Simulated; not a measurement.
**Exchange and kinetic functionals tested on atomic densities: In²⁺, Np⁸³⁺, Sb, Bk¹⁷⁺, Mg⁺**

The task here is to estimate one member of a computed series from the others.

The numbers are computed with a radial shooting solver on a logarithmic mesh, Libxc functionals (non-relativistic Kohn-Sham, PBE, spin-polarised, spherical densities, point nucleus; open shells are filled with parallel spins first), except any that are marked as measured or tabulated.

## What is computed

| Item | Value |
| --- | --- |
| species | In²⁺ ([Kr] 4d10 5s1), Np⁸³⁺ ([Ne]), Sb ([Kr] 4d10 5s2 5p3), Bk¹⁷⁺ ([Hg]), Mg⁺ ([Ne] 3s1) |

Set-up of the first run:

Input:

```text
Z 49
configuration [Kr] 4d10 5s1
relativity non-relativistic
functional pbe,pbe
spin polarised
nucleus point
```

Steps of the session up to this table: In²⁺, [Kr] 4d10 5s1.

One table of the session follows, with a row left open; its other results are not shown here.

Radial moments (bohr):

| level | <r> | outermost maximum (interpolated) | 90 % within | nodes |
| --- | --- | --- | --- | --- |
| 4s up | ? | ? | ? | ? |
| 4s down | 0.8783 | 0.797 | 1.27 | 3 |
| 4p up | 0.9353 | 0.828 | 1.38 | 2 |
| 4p down | 0.9340 | 0.828 | 1.38 | 2 |
| 4d up | 1.159 | 0.926 | 1.81 | 1 |
| 4d down | 1.151 | 0.925 | 1.79 | 1 |
| 5s up | 2.422 | 2.12 | 3.52 | 4 |
| 5s down | 2.412 | 2.12 | 3.50 | 4 |

**Question.** Estimate the row for 4s up.

**Answer.** <r>: 0.8788; outermost maximum (interpolated): 0.797; 90 % within: 1.27; nodes: 3. In the column «<r>» it lies between 4s down (0.8783) and 4p down (0.9340).

Cost: 5 timed runs behind this took 0.08 to 0.25 s of wall time each (median 0.19 s), on one thread (processor not recorded).
